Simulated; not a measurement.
# Zr2Al3: which structure is lowest, part 3 of 4

Aim: relax 2 candidate structures of Zr2Al3 by the same steps and rank them by energy.

DFT PBE, scalar-relativistic, plane waves, PAW. Earlier steps stand in the parts before.

### 7 A loose first relaxation (candidate B)

Contents of input.yaml:

```yaml
crystal:
  lattice:
    - [4.0862121145, 0.0, 0.0]
    - [-2.0431060572, 3.5387634964, 0.0]
    - [0.0, 0.0, 6.3574822999]
  atoms:
    - { symbol: Zr, position: [0.3333333333, 0.6666666667, 0.245] }
    - { symbol: Zr, position: [0.6666666667, 0.3333333333, 0.755] }
    - { symbol: Al, position: [0.0, 0.0, 0.0] }
    - { symbol: Al, position: [0.3333333333, 0.6666666667, 0.645] }
    - { symbol: Al, position: [0.6666666667, 0.3333333333, 0.355] }
basis:
  ecutwfc: 420
kpoints:
  mp_grid: { grid: [6, 6, 4] }
hamiltonian:
  xc: pbe
scf:
  occupations: { method: gaussian, width: 0.1 }
  lower_state_search: "off"
output:
  forces: true
  stress: true
  eigenvalues: true
relax:
  adjacent_minimum: "off"
  f_tol: 0.04
  max_steps: 70
  cell: { stress_tol: 0.4 }
```

On the command line:

```bash
$ dft run input.yaml --threads 1 --pin off --max-ram 2560MiB --backend cpu --events-out ev --progress --plain --runs-dir out
```

The log of the run:

```text
Warning: RAYON_NUM_THREADS=1 ignored (pool sized by the plan → 1); use --threads N
Engine: dft, x86_64-unknown-linux-gnu
Pseudopotentials: kind: paw
Pseudopotential: Zr, paw, valence charge 12, recommended cutoff 420 eV (normal), Zr.paw
Pseudopotential: Al, paw, valence charge 3, recommended cutoff 420 eV (normal), Al.paw
Functional definition: PBE
  parameter kappa = 0.804
  parameter beta = 0.06672455060314922
  exchange = pbe_x(kappa = kappa, mu = beta*pi^2/3)
  correlation = pbe_c(beta = beta)
Crystal: 5 atoms, lattice volume = 91.930 Å³
Basis set: ecut = 420 eV, 1785 PW (Γ), exchange–correlation on 60×60×90 points (8 copies of the dense FFT grid, shifted against one another)
Bands: 22, of which v1, the nominal top of the filled ones, is band 17 counted from 1 (16 counted from 0)
Symmetry: 12 space group operations
Space group: P-3m1 (ITA 164), of the structure as read, at distance tolerance 4.5e-5 Å
k-points: 24 of 144
Non-local potential: Zr, projectors of the file, l = 0: 3, l = 1: 2, l = 2: 2, l = 3: 2
Non-local potential: Al, projectors of the file, l = 0: 2, l = 1: 2, l = 2: 1
PAW form: soft (Blöchl's): semilocal exchange-correlation on the pseudo side does not see the compensation charge
PAW one-centre angular grid: Zr, 590 points (default); XC on 64 Gauss nodes
PAW one-centre angular grid: Al, 110 points (default); XC on 64 Gauss nodes
Initial density: superposition of atomic densities (neutral atoms: chi_scale 0, normalization atom), corrected by the library's trained network
Initial wavefunctions: pseudopotential atomic-orbital guess
Functional: x = pbe(κ = 0.804, μ = 0.2195149727645171), c = pbe(β = 0.06672455060314922)
SCF iter   1: F=—  HF=-9976.745132 eV  |F-HF|=—  |Δ(HF+E_count)|=         —  Δρ=5.25e-3  dr2=1.15e-2  ethr=1.77e-3  ⟨swp⟩=5.7  Hψ=2633  notcnv=0
preconditioner: auto → Kerker (q_TF=auto, 2.300 Å⁻¹)  [metal: Δε(μ)=0.121 eV  Ē_g=4.609 eV  σ=0.100 eV  W_gap=0.46  n_scr=22 (ndim 8)  ℏωp=16.0 eV  f_vac=0.000  D(μ)=3.28/eV (n_scr^D=22)]
SCF iter   2: F=—  HF=-9976.747109 eV  |F-HF|=—  |Δ(HF+E_count)|=   1.98e-3  Δρ=3.00e-3  dr2=4.11e-3  ethr=3.49e-5  ⟨swp⟩=1.0  Hψ=723  notcnv=0
SCF iter   3: F=—  HF=-9976.747587 eV  |F-HF|=—  |Δ(HF+E_count)|=   4.77e-4  Δρ=2.93e-4  dr2=1.29e-4  ethr=1.24e-5  ⟨swp⟩=2.0  Hψ=906  notcnv=0
SCF iter   4: F=—  HF=-9976.747580 eV  |F-HF|=—  |Δ(HF+E_count)|=   6.95e-6  Δρ=6.99e-5  dr2=1.01e-5  ethr=3.90e-7  ⟨swp⟩=2.5  Hψ=717  notcnv=0
SCF iter   5: F=—  HF=-9976.747660 eV  |F-HF|=—  |Δ(HF+E_count)|=   8.08e-5  Δρ=2.38e-5  dr2=1.16e-6  ethr=3.05e-8  ⟨swp⟩=2.5  Hψ=703  notcnv=0
SCF iter   6: F=-9976.747660 eV  HF=-9976.747660 eV  |F-HF|=9.60e-9  |Δ(HF+E_count)|=   2.83e-8  Δρ=6.61e-6  dr2=5.09e-8  ethr=3.03e-10  ⟨swp⟩=4.6  Hψ=2213  notcnv=0
SCF 1 converged in 6 iterations: F = -9976.747660 eV  dr2 = 5.09e-8
relax step   1: F+E_penalty+E_count = -9976.74766045 eV  Δ(F+E_penalty+E_count) = +0.000e0 eV  max|allowed force component| = 3.516e0 eV/Å  Δτ_max = 0.0000 Å  P = +20.987 GPa  Ω = 91.930 Å³  (6 SCF iters, dr2 threshold 1.00e-7 eV, accepted)
Crystal: 5 atoms, lattice volume = 99.977 Å³
Basis set: ecut = 420 eV, 1971 PW (Γ), exchange–correlation on 60×60×90 points (8 copies of the dense FFT grid, shifted against one another)
Initial density: handed on by an earlier stage of this run
Initial wavefunctions: those handed on with the density
SCF iter   1: F=—  HF=-9979.013354 eV  |F-HF|=—  |Δ(HF+E_count)|=         —  Δρ=1.55e-2  dr2=1.14e0  ethr=3.10e-3  ⟨swp⟩=6.3  Hψ=2424  notcnv=0
preconditioner: auto → Kerker (q_TF=auto, 2.268 Å⁻¹)  [metal: Δε(μ)=0.047 eV  Ē_g=4.382 eV  σ=0.100 eV  W_gap=0.26  n_scr=22 (ndim 8)  ℏωp=15.3 eV  f_vac=0.000  D(μ)=4.45/eV (n_scr^D=34)]
SCF iter   2: F=—  HF=-9978.867727 eV  |F-HF|=—  |Δ(HF+E_count)|=   1.46e-1  Δρ=9.26e-3  dr2=4.48e-1  ethr=3.10e-3  ⟨swp⟩=1.0  Hψ=720  notcnv=0
SCF iter   3: F=—  HF=-9978.780040 eV  |F-HF|=—  |Δ(HF+E_count)|=   8.77e-2  Δρ=1.04e-3  dr2=1.75e-3  ethr=1.36e-3  ⟨swp⟩=2.0  Hψ=812  notcnv=0  defer=2
SCF iter   4: F=—  HF=-9978.779367 eV  |F-HF|=—  |Δ(HF+E_count)|=   6.74e-4  Δρ=2.40e-4  dr2=1.71e-4  ethr=5.29e-6  ⟨swp⟩=2.2  Hψ=807  notcnv=0  defer=7
SCF iter   5: F=—  HF=-9978.779276 eV  |F-HF|=—  |Δ(HF+E_count)|=   9.07e-5  Δρ=7.52e-5  dr2=1.06e-5  ethr=5.19e-7  ⟨swp⟩=2.0  Hψ=704  notcnv=0  defer=7
SCF iter   6: F=—  HF=-9978.779274 eV  |F-HF|=—  |Δ(HF+E_count)|=   1.60e-6  Δρ=2.08e-5  dr2=9.77e-7  ethr=3.20e-8  ⟨swp⟩=2.5  Hψ=782  notcnv=0  defer=7
SCF iter   7: F=-9978.779274 eV  HF=-9978.779274 eV  |F-HF|=2.47e-8  |Δ(HF+E_count)|=   1.28e-7  Δρ=7.49e-6  dr2=1.04e-7  ethr=1.52e-9  ⟨swp⟩=6.2  Hψ=2135  notcnv=0
SCF 2 converged in 7 iterations: F = -9978.779274 eV  dr2 = 1.04e-7
relax step   2: F+E_penalty+E_count = -9978.77927448 eV  Δ(F+E_penalty+E_count) = -2.032e0 eV  max|allowed force component| = 1.780e0 eV/Å  Δτ_max = 0.1801 Å  P = +7.863 GPa  Ω = 99.977 Å³  energy of the carried Pulay correction = -1.993e-3 eV  (7 SCF iters, dr2 threshold 5.00e-7 eV, accepted)
Crystal: 5 atoms, lattice volume = 101.931 Å³
Basis set: ecut = 420 eV, 1993 PW (Γ), exchange–correlation on 60×60×90 points (8 copies of the dense FFT grid, shifted against one another)
iter 1 solved again at ethr=1.43e-3 eV; its pass at ethr=3.10e-3 eV (dr2=4.73e-1 eV) is discarded
SCF iter   1: F=—  HF=-9980.012521 eV  |F-HF|=—  |Δ(HF+E_count)|=         —  Δρ=1.20e-2  dr2=4.77e-1  ethr=1.43e-3  ⟨swp⟩=1.0  Hψ=3329  notcnv=0
preconditioner: auto → Kerker (q_TF=auto, 2.261 Å⁻¹)  [metal: Δε(μ)=0.042 eV  Ē_g=4.299 eV  σ=0.100 eV  W_gap=0.23  n_scr=22 (ndim 8)  ℏωp=15.2 eV  f_vac=0.000  D(μ)=1.87/eV (n_scr^D=8)]
SCF iter   2: F=—  HF=-9979.943566 eV  |F-HF|=—  |Δ(HF+E_count)|=   6.90e-2  Δρ=7.01e-3  dr2=1.71e-1  ethr=1.43e-3  ⟨swp⟩=1.0  Hψ=528  notcnv=0
SCF iter   3: F=—  HF=-9979.904425 eV  |F-HF|=—  |Δ(HF+E_count)|=   3.91e-2  Δρ=8.75e-4  dr2=2.25e-3  ethr=5.17e-4  ⟨swp⟩=2.0  Hψ=824  notcnv=0
SCF iter   4: F=—  HF=-9979.903838 eV  |F-HF|=—  |Δ(HF+E_count)|=   5.86e-4  Δρ=2.79e-4  dr2=1.69e-4  ethr=6.81e-6  ⟨swp⟩=2.1  Hψ=774  notcnv=0
SCF iter   5: F=—  HF=-9979.903692 eV  |F-HF|=—  |Δ(HF+E_count)|=   1.47e-4  Δρ=9.47e-5  dr2=2.37e-5  ethr=5.13e-7  ⟨swp⟩=2.2  Hψ=689  notcnv=0
SCF iter   6: F=—  HF=-9979.903696 eV  |F-HF|=—  |Δ(HF+E_count)|=   3.93e-6  Δρ=2.90e-5  dr2=1.46e-6  ethr=7.19e-8  ⟨swp⟩=2.0  Hψ=679  notcnv=0
SCF iter   7: F=-9979.903697 eV  HF=-9979.903697 eV  |F-HF|=3.56e-8  |Δ(HF+E_count)|=   9.96e-7  Δρ=4.98e-6  dr2=2.83e-8  ethr=1.52e-9  ⟨swp⟩=6.2  Hψ=2149  notcnv=0
SCF 3 converged in 7 iterations: F = -9979.903697 eV  dr2 = 2.83e-8
relax step   3: F+E_penalty+E_count = -9979.90369663 eV  Δ(F+E_penalty+E_count) = -1.124e0 eV  max|allowed force component| = 1.180e0 eV/Å  Δτ_max = 0.1658 Å  P = +3.905 GPa  Ω = 101.931 Å³  energy of the carried Pulay correction = -2.452e-3 eV  (7 SCF iters, dr2 threshold 5.00e-7 eV, accepted)
[... from here on, the SCF cycles and remarks between the steps are left out ...]
relax step   4: F+E_penalty+E_count = -9980.29157322 eV  Δ(F+E_penalty+E_count) = -3.879e-1 eV  max|allowed force component| = 5.391e-1 eV/Å  Δτ_max = 0.1544 Å  P = +4.456 GPa  Ω = 102.358 Å³  energy of the carried Pulay correction = -2.551e-3 eV  (7 SCF iters, dr2 threshold 5.00e-7 eV, accepted)
relax step   5: F+E_penalty+E_count = -9980.36388983 eV  Δ(F+E_penalty+E_count) = -7.232e-2 eV  max|allowed force component| = 2.763e-1 eV/Å  Δτ_max = 0.0319 Å  P = +1.173 GPa  Ω = 105.605 Å³  energy of the carried Pulay correction = -3.291e-3 eV  (6 SCF iters, dr2 threshold 5.00e-7 eV, accepted)
relax step   6: F+E_penalty+E_count = -9980.39335786 eV  Δ(F+E_penalty+E_count) = -2.947e-2 eV  max|allowed force component| = 9.853e-2 eV/Å  Δτ_max = 0.0507 Å  P = -0.134 GPa  Ω = 107.698 Å³  energy of the carried Pulay correction = -3.755e-3 eV  (5 SCF iters, dr2 threshold 5.00e-7 eV, accepted)
relax step   7: F+E_penalty+E_count = -9980.40212739 eV  Δ(F+E_penalty+E_count) = -8.770e-3 eV  max|allowed force component| = 4.374e-2 eV/Å  Δτ_max = 0.0631 Å  P = +0.020 GPa  Ω = 107.968 Å³  energy of the carried Pulay correction = -3.814e-3 eV  (6 SCF iters, dr2 threshold 5.00e-7 eV, accepted)
relax step   8: F+E_penalty+E_count = -9980.40289002 eV  Δ(F+E_penalty+E_count) = -7.626e-4 eV  max|allowed force component| = 1.405e-2 eV/Å  Δτ_max = 0.0131 Å  P = +0.003 GPa  Ω = 107.790 Å³  energy of the carried Pulay correction = -3.775e-3 eV  (6 SCF iters, dr2 threshold 1.20e-7 eV, accepted)
relax step   9: F+E_penalty+E_count = -9980.42337501 eV  Δ(F+E_penalty+E_count) = -2.048e-2 eV  max|allowed force component| = 1.658e-2 eV/Å  Δτ_max = 0.0000 Å  P = +0.192 GPa  Ω = 107.790 Å³  stress off target by 4.07e-1 GPa  SCF on the basis re-selected at this cell (its energy is not comparable with the rows above)  (5 SCF iters)
relax step  10: F+E_penalty+E_count = -9980.42418432 eV  Δ(F+E_penalty+E_count) = -8.093e-4 eV  max|allowed force component| = 2.742e-3 eV/Å  Δτ_max = 0.0029 Å  P = -0.000 GPa  Ω = 108.126 Å³  energy of the carried Pulay correction = -7.434e-5 eV  (4 SCF iters, dr2 threshold 4.14e-7 eV, accepted)
iter 1 solved again at ethr=2.35e-8 eV; its pass at ethr=3.10e-3 eV (dr2=7.74e-6 eV) is discarded
SCF iter   1: F=—  HF=-9980.424281 eV  |F-HF|=—  |Δ(HF+E_count)|=         —  Δρ=8.96e-6  dr2=3.88e-8  ethr=2.35e-8  ⟨swp⟩=3.9  Hψ=4425  notcnv=0
preconditioner: auto → Kerker (q_TF=auto, 2.239 Å⁻¹)  [metal: Δε(μ)=0.121 eV  Ē_g=4.194 eV  σ=0.100 eV  W_gap=0.46  n_scr=22 (ndim 8)  ℏωp=14.7 eV  f_vac=0.000  D(μ)=2.85/eV (n_scr^D=22)]
SCF iter   2: F=—  HF=-9980.424274 eV  |F-HF|=—  |Δ(HF+E_count)|=   6.84e-6  Δρ=4.84e-6  dr2=1.61e-8  ethr=1.18e-10  ⟨swp⟩=2.1  Hψ=753  notcnv=0
SCF iter   3: F=-9980.424274 eV  HF=-9980.424274 eV  |F-HF|=1.20e-9  |Δ(HF+E_count)|=   8.39e-8  Δρ=1.31e-6  dr2=2.33e-9  ethr=9.70e-12  ⟨swp⟩=4.1  Hψ=2321  notcnv=0
SCF 11 converged in 3 iterations: F = -9980.424274 eV  dr2 = 2.33e-9
relax step  11: F+E_penalty+E_count = -9980.42427419 eV  Δ(F+E_penalty+E_count) = -8.986e-5 eV  max|allowed force component| = 2.790e-3 eV/Å  Δτ_max = 0.0000 Å  P = -0.000 GPa  Ω = 108.126 Å³  stress off target by 1.73e-2 GPa  SCF on the basis re-selected at this cell (its energy is not comparable with the rows above)  (3 SCF iters)
basis re-selected at this cell: Δ(F+E_penalty+E_count) = -8.986e-5 eV, ΔP = +0.000 GPa vs the last step (what re-selecting the basis moved, of the pressure what is left beyond the Pulay correction that the steps carried, after the strain that the cell walked since its last selection, with what the two solves' SCF thresholds leave and, on support functions, any second-order correction that the steps lacked; it is no measure of the basis error at this ecutwfc). This SCF's stress stands 1.73e-2 GPa from its target on what of the cell is left free (relax.cell.stress_tol is 4.00e-1 GPa) and its largest allowed force component is 2.79e-3 eV/Å (relax.f_tol is 4.00e-2 eV/Å): within both
SCF converged after 3 iterations
Free energy (F): -9980.424274 eV
Harris-Foulkes:  -9980.424274 eV  (|F-HF|=1.20e-9)
Internal energy: -9980.410042 eV  (E = F + TS)
E sigma→0 (E₀):  -9980.417158 eV
Entropy (-TS):   -0.014232 eV (-2.846 meV/atom)
Fermi energy:    8.966788 eV
--- Per-component energies (eV) ---
  E_band       = -269.052066
  E_kinetic    = 731.658694
  E_local      = -1941.199727  (includes V_loc(G=0)·N_el)
  E_nonlocal   = 192.859754
  E_hartree    = 693.129604
  E_xc         = -440.578847
  E_vxc        = -466.139800  (∫ρ·V_xc dr)
  E_paw        = -7310.747251  (= ΣΔE_a)
  E_vpaw       = -172.489519  (= ΣTr[D̂ρ^β])
  E_aug_tail   = 0.000043  (compensation charges beyond the density's cutoff)
  E_ewald      = -1905.532312
  E_smearing   = -0.014232  (= −TS)
  E_closure    = 0.000000  (closes the sum)
  Σ components = -9980.424274   (vs F -9980.424274, Δ=0.00e0)
--- Forces (eV/Å), atoms counted from 1 ---
  atom   1  Zr     0.00000000     0.00000000    -0.00208528
  atom   2  Zr    -0.00000000    -0.00000000     0.00208528
  atom   3  Al     0.00000000     0.00000000     0.00000000
  atom   4  Al     0.00000000     0.00000000     0.00278995
  atom   5  Al    -0.00000000    -0.00000000    -0.00278995
  max |Σ_I F_I| component: 1.39e-17 eV/Å
--- Stress (GPa, compression-positive) ---
        0.008362      -0.000000       0.000000
       -0.000000       0.008362       0.000000
        0.000000       0.000000      -0.017342
  P = ⅓ Tr σ = -0.0002 GPa (-0.002 kbar)
--- Band table (eV; the first three rows and the last of 24) ---
  k-point 0: bands = ["-39.7657", "-39.7008", "-17.9466", "-17.9466", "-17.8662", "-17.7550", "-17.7550", "-17.6855", "0.9515", "4.4312", "4.8447", "6.5594", "6.5594", "8.0211", "8.0211", "8.7042", "8.7042", "9.7469", "10.6671", "10.8888", "10.8888", "12.3684"]
  k-point 1: bands = ["-39.7655", "-39.7009", "-17.9460", "-17.9460", "-17.8623", "-17.7556", "-17.7556", "-17.6912", "1.2540", "3.3812", "5.7412", "6.4483", "6.4483", "7.8887", "7.8887", "9.1174", "9.1174", "9.4199", "10.3801", "10.9902", "10.9902", "11.9780"]
  k-point 2: bands = ["-39.7654", "-39.7010", "-17.9454", "-17.9454", "-17.8581", "-17.7562", "-17.7562", "-17.6973", "1.9132", "2.3783", "6.3552", "6.3552", "6.3730", "7.7729", "7.7729", "8.9679", "9.7808", "9.7808", "9.7950", "10.5204", "10.5204", "12.0596"]
  k-point 23: bands = ["-39.7325", "-39.7325", "-18.0071", "-17.9642", "-17.9642", "-17.7237", "-17.6744", "-17.6744", "3.9678", "4.3417", "4.3417", "5.6919", "5.6919", "6.0504", "8.1599", "8.1599", "8.9757", "9.6201", "10.2225", "10.5191", "10.5191", "11.1910"]
--- Relaxed structure (9 steps of the walk, 9 accepted, 2 SCFs on fresh bases) ---
  F+E_penalty+E_count = -9980.42427419 eV   max|allowed force component| = 2.790e-3 eV/Å   (the final SCF, on the basis selected at the relaxed cell)
  cell:  # Å, volume = 108.1262 Å³
    - [4.633789144240291, -3.2736028315528493e-11, 1.103077620748241e-17]
    - [-2.3168945720917953, 4.0129791147090135, -6.368621612738551e-18]
    - [1.7162095977450446e-17, -1.5328565859438875e-18, 5.814706224343465]
  atoms:
    - { symbol: Zr, position: [0.33333333333333326, 0.6666666666666666, 0.15609145420961146] }
    - { symbol: Zr, position: [0.6666666666666665, 0.3333333333333333, 0.8439085457903882] }
    - { symbol: Al, position: [1.836406117851897e-33, -1.519331380294823e-34, 2.1829062438809684e-19] }
    - { symbol: Al, position: [0.33333333333333326, 0.6666666666666666, 0.6404484631715912] }
    - { symbol: Al, position: [0.6666666666666665, 0.3333333333333333, 0.35955153682840857] }
```

Run time: 27 s. Hardware: 1 thread of Intel Xeon at 2.80GHz (Skylake/Cascade Lake), shared host; peak memory 0.44 GiB.

Relaxation path:

| step | energy from step 1 (eV/cell) | largest force component (eV/Å) | pressure (GPa) | volume (Å³) |
| --- | --- | --- | --- | --- |
| 1 | 0.0000 | 3.5163 | 20.99 | 91.93 |
| 2 | -2.0316 | 1.7802 | 7.86 | 99.98 |
| 3 | -3.1560 | 1.1796 | 3.91 | 101.93 |
| 4 | -3.5439 | 0.5391 | 4.46 | 102.36 |
| 5 | -3.6162 | 0.2763 | 1.17 | 105.60 |
| 6 | -3.6457 | 0.0985 | -0.13 | 107.70 |
| 7 | -3.6545 | 0.0437 | 0.02 | 107.97 |
| 8 | -3.6552 | 0.0140 | 0.00 | 107.79 |
| 9 | -3.6757 | 0.0166 | 0.19 | 107.79 |
| 10 | -3.6765 | 0.0027 | 0.00 | 108.13 |
| 11 | -3.6766 | 0.0028 | 0.00 | 108.13 |

Step 1 is the start. Steps 9, 11 each repeat the geometry before them on a plane-wave basis chosen anew, so the energy can jump there without any move.

|  | before | after | change |
| --- | --- | --- | --- |
| a (Å) | 4.086 | 4.634 | +13.4 % |
| b (Å) | 4.086 | 4.634 | +13.4 % |
| c (Å) | 6.357 | 5.815 | -8.5 % |
| volume (Å³/atom) | 18.39 | 21.63 | +17.6 % |
| shortest distance (Å) | 2.461 | 2.816 | +14.5 % |
| space group (0.01 Å) | P-3m1 | P-3m1 | same |

The run keeps the 12 symmetry operations of the start, so it could not have lowered the symmetry.

(Part 3 of 4 ends here.)
